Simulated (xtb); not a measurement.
# CH4GeOTe (SMILES [TeH][CH]1[O][GeH2]1): a chain of runs

We compute a geometry optimisation (GFN2-xTB), then the harmonic vibrations, then the harmonic vibrations of CH4GeOTe. 

The results are computed with xtb 6.7.1 later snapshot.

1 further run of the same task is left out (it didn't finish).

## 1. The system as given

CH4GeOTe: 8 atoms, total charge 0, spin state singlet. SMILES: `[TeH][CH]1[O][GeH2]1`. The shape comes from GFN2-xTB, which is rough for such elements, and wasn't checked as a minimum. This is one conformer, not always the lowest. The run starts from this shape.

Bond lengths: Te1–C2 2.130 Å, C2–O3 1.261 Å, C2–Ge4 2.123 Å, Te1–H5 1.644 Å, C2–H6 1.090 Å, Ge4–H7 1.554 Å, Ge4–H8 1.555 Å. Angles: Te1–C2–O3 120.0°, Te1–C2–Ge4 109.3°, O3–C2–Ge4 71.8°, Te1–C2–H6 114.7°, O3–C2–H6 120.5°, Ge4–C2–H6 110.7°, C2–Te1–H5 91.2°, C2–Ge4–H7 107.2°, C2–Ge4–H8 99.5°, H7–Ge4–H8 98.9°. A long bond or contact: O3–Ge4 2.103 Å.

## 2. A structure relaxation at GFN2-xTB (run 1)

mol.coord reads:

```
$coord
     -3.366490399237      2.006227740209     -1.319482369259  te
      0.087834470273      1.222841775245      0.591711044143  c
      0.096602799491     -0.207416339439      2.497821094269  o
      1.447530211463     -2.376500677068     -0.545167089693  ge
     -1.958644436391      4.081335997661     -3.154122977352  h
      1.546192812430      2.658769068303      0.355816532006  h
      3.114930057527     -3.406269134160      1.641094858409  h
     -0.967917721033     -3.978969533490     -0.067671092523  h
$end
```

Run with:

```sh
$ xtb mol.coord --gfn 2 --opt vtight -u 0 > out.txt
```

The program printed:

```text
* xtb version 6.7.1
[...]
          :  # basis functions                  32          :
[...]
          :  # electrons                        24          :
[...]
          :  Hamiltonian                  GFN2-xTB          :
[...]
          :  net charge                          0          :
          :  unpaired electrons                  0          :
[...]
   *** convergence criteria satisfied after 14 iterations ***
[...]
   *** GEOMETRY OPTIMIZATION CONVERGED AFTER 8 ITERATIONS ***
[...]
   *** convergence criteria satisfied after 3 iterations ***
[...]
         ::                     SUMMARY                     ::
         :::::::::::::::::::::::::::::::::::::::::::::::::::::
         :: total energy             -13.214734500751 Eh    ::
         :: gradient norm              0.000094313063 Eh/a0 ::
         :: HOMO-LUMO gap              2.610104701392 eV    ::
         ::.................................................::
         :: SCC energy               -13.277148393121 Eh    ::
         :: -> isotropic ES            0.018942136322 Eh    ::
         :: -> anisotropic ES         -0.002777822409 Eh    ::
         :: -> anisotropic XC         -0.002585025056 Eh    ::
         :: -> dispersion             -0.005680964662 Eh    ::
         :: repulsion energy           0.062413892370 Eh    ::
         :: add. restraining           0.000000000000 Eh    ::
         :: total charge               0.000000000000 e     ::
         :::::::::::::::::::::::::::::::::::::::::::::::::::::
[...]
          | TOTAL ENERGY              -13.214734500751 Eh   |
          | GRADIENT NORM               0.000094313063 Eh/α |
          | HOMO-LUMO GAP               2.610104701392 eV   |
           -------------------------------------------------
[...]
```

Standard error:

```text
normal termination of xtb
```

Run time: 0.059 s. Hardware: 1 thread of Arm Neoverse V1, shared host.

The path in brief:

| step | energy from the first frame kept (eV) |
| --- | --- |
| 0 | 0.0000 |
| 1 | 0.0000 |
| 2 | -0.0001 |
| 3 | -0.0001 |
| 4 | -0.0002 |
| 5 | -0.0002 |
| 6 | -0.0002 |
| 7 | -0.0002 |

After the run. Bond lengths: Te1–C2 2.131 Å, C2–O3 1.262 Å, C2–Ge4 2.118 Å, Te1–H5 1.644 Å, C2–H6 1.090 Å, Ge4–H7 1.553 Å, Ge4–H8 1.555 Å. Angles: Te1–C2–O3 120.0°, Te1–C2–Ge4 109.1°, O3–C2–Ge4 71.8°, Te1–C2–H6 114.6°, O3–C2–H6 120.5°, Ge4–C2–H6 111.0°, C2–Te1–H5 91.2°, C2–Ge4–H7 107.4°, C2–Ge4–H8 99.4°, H7–Ge4–H8 98.9°. A long bond or contact: O3–Ge4 2.099 Å.

## 3. The harmonic vibrations at GFN2-xTB (run 2)

coord reads:

```
$coord
     -3.361633803097      1.981888067724     -1.331444335628  te
      0.097320895418      1.219421370960      0.583320660149  c
      0.110926923516     -0.202918791262      2.497386457260  o
      1.453199389837     -2.375385738655     -0.536965678312  ge
     -1.973497683730      4.096434909396     -3.133921805079  h
      1.547912463203      2.662397342463      0.342588449133  h
      3.100152399232     -3.414017011271      1.658140188053  h
     -0.974342789857     -3.967820149354     -0.079085038316  h
$end
```

Run with:

```sh
$ xtb coord --gfn 2 --chrg 0 --hess > xtb.out 2> xtb.err
```

The program printed:

```text
* xtb version 6.7.1
[...]
          :  # basis functions                  32          :
[...]
          :  # electrons                        24          :
[...]
          :  Hamiltonian                  GFN2-xTB          :
[...]
          :  net charge                          0          :
          :  unpaired electrons                  0          :
[...]
   *** convergence criteria satisfied after 14 iterations ***
[...]
         ::                     SUMMARY                     ::
         :::::::::::::::::::::::::::::::::::::::::::::::::::::
         :: total energy             -13.214734501184 Eh    ::
         :: gradient norm              0.000093918558 Eh/a0 ::
         :: HOMO-LUMO gap              2.610137506986 eV    ::
         ::.................................................::
         :: SCC energy               -13.277147971631 Eh    ::
         :: -> isotropic ES            0.018941589876 Eh    ::
         :: -> anisotropic ES         -0.002777797439 Eh    ::
         :: -> anisotropic XC         -0.002584966705 Eh    ::
         :: -> dispersion             -0.005680935532 Eh    ::
         :: repulsion energy           0.062413470447 Eh    ::
         :: add. restraining           0.000000000000 Eh    ::
         :: total charge               0.000000000000 e     ::
         :::::::::::::::::::::::::::::::::::::::::::::::::::::
[...]
        12        2.0000           -0.3790112             -10.3134 (HOMO)
        13                         -0.2830906              -7.7033 (LUMO)
[...]
          | TOTAL ENERGY              -13.214734501215 Eh   |
          | TOTAL ENTHALPY            -13.169740333233 Eh   |
          | TOTAL FREE ENERGY         -13.210544448243 Eh   |
          | GRADIENT NORM               0.000092773485 Eh/α |
[...]
```

Standard error:

```text
normal termination of xtb
```

It took 0.19 s on 1 thread of Arm Neoverse V1, shared host.

## 4. Vibrational wavenumbers at GFN2-xTB (run 3)

.CHRG reads:

```
0
```

.UHF reads:

```
0
```

input.inp reads:

```
$thermo
   temp=273.15,323.15,373.15,423.15
$end
```

mol.coord reads:

```
$coord
     -3.361633803097      1.981888067724     -1.331444335628  te
      0.097320895418      1.219421370960      0.583320660149  c
      0.110926923516     -0.202918791262      2.497386457260  o
      1.453199389837     -2.375385738655     -0.536965678312  ge
     -1.973497683730      4.096434909396     -3.133921805079  h
      1.547912463203      2.662397342463      0.342588449133  h
      3.100152399232     -3.414017011271      1.658140188053  h
     -0.974342789857     -3.967820149354     -0.079085038316  h
$end
```

Run with:

```sh
$ xtb mol.coord --hess -I input.inp --gfn 2 -P 1 > run.log
```

The program printed:

```text
* xtb version 6.7.1
[...]
          :  # basis functions                  32          :
[...]
          :  # electrons                        24          :
[...]
          :  Hamiltonian                  GFN2-xTB          :
[...]
          :  net charge                          0          :
          :  unpaired electrons                  0          :
[...]
   *** convergence criteria satisfied after 14 iterations ***
[...]
         ::                     SUMMARY                     ::
         :::::::::::::::::::::::::::::::::::::::::::::::::::::
         :: total energy             -13.214734501184 Eh    ::
         :: gradient norm              0.000093918558 Eh/a0 ::
         :: HOMO-LUMO gap              2.610137506986 eV    ::
         ::.................................................::
         :: SCC energy               -13.277147971631 Eh    ::
         :: -> isotropic ES            0.018941589876 Eh    ::
         :: -> anisotropic ES         -0.002777797439 Eh    ::
         :: -> anisotropic XC         -0.002584966705 Eh    ::
         :: -> dispersion             -0.005680935532 Eh    ::
         :: repulsion energy           0.062413470447 Eh    ::
         :: add. restraining           0.000000000000 Eh    ::
         :: total charge               0.000000000000 e     ::
         :::::::::::::::::::::::::::::::::::::::::::::::::::::
[...]
        12        2.0000           -0.3790112             -10.3134 (HOMO)
        13                         -0.2830906              -7.7033 (LUMO)
[...]
          | TOTAL ENERGY              -13.214734501215 Eh   |
          | TOTAL ENTHALPY            -13.164486909029 Eh   |
          | TOTAL FREE ENERGY         -13.228565836960 Eh   |
          | GRADIENT NORM               0.000092773485 Eh/α |
[...]
```

Standard error:

```text
normal termination of xtb
```

It also wrote vibspectrum:

```text
$vibrational spectrum
#  mode     symmetry     wave number   IR intensity    selection rules
#                         cm**(-1)      (km*mol⁻¹)        IR
     1                      -0.00         0.00000          -
     2                      -0.00         0.00000          -
     3                      -0.00         0.00000          -
     4                      -0.00         0.00000          -
     5                       0.00         0.00000          -
     6                       0.00         0.00000          -
     7        a             84.28         0.81189         YES
     8        a            144.98        19.07688         YES
     9        a            189.59         3.55211         YES
    10        a            231.65        20.47862         YES
    11        a            291.68         4.77928         YES
    12        a            437.33       101.68383         YES
    13        a            528.29        40.97263         YES
    14        a            597.92        13.17232         YES
    15        a            638.77        24.00549         YES
    16        a            672.45        57.47085         YES
    17        a            777.34       272.65289         YES
    18        a            908.63        84.73865         YES
    19        a           1244.33        80.70276         YES
    20        a           1396.80       336.39672         YES
    21        a           1618.52       521.85207         YES
    22        a           1749.75       860.01150         YES
    23        a           1948.68       551.25690         YES
    24        a           2872.79        68.74050         YES
$end
```

Run time: 0.19 s. Hardware: 1 thread of Arm Neoverse V1, shared host.

## 5. Summary of results

| quantity | value |
| --- | --- |
| run 1, GFN2-xTB: total energy at the end | -13.21473 Eh |
| run 1, GFN2-xTB: dipole moment | 2.37 D |
| run 1, GFN2-xTB: HOMO energy | -10.31 eV |
| run 1, GFN2-xTB: LUMO energy | -7.70 eV |
| run 1, GFN2-xTB: HOMO–LUMO gap | 2.61 eV |
| run 1, GFN2-xTB: dispersion energy | -14.92 kJ/mol |
| run 1, GFN2-xTB: mean polarisability (D4 model) | 85.5 bohr³ |
| run 2, GFN2-xTB: lowest harmonic wavenumber | 84 cm⁻¹ |
| run 2, GFN2-xTB: highest harmonic wavenumber | 2873 cm⁻¹ |
| run 2, GFN2-xTB: zero-point energy | 97.7 kJ/mol |

**Reading.** The optimisation (run 1, GFN2-xTB) took 8 steps and changed the energy by -0.000 eV. Mulliken charges (run 1, GFN2-xTB) run from -0.36 on O3 to +0.18 on Ge4. All 18 modes (run 2, GFN2-xTB) are real, so the shape is a minimum at this level. All 18 modes (run 3, GFN2-xTB) are real, so the shape is a minimum at this level. Mulliken charges (run 3, GFN2-xTB) run from -0.36 on O3 to +0.18 on Ge4.
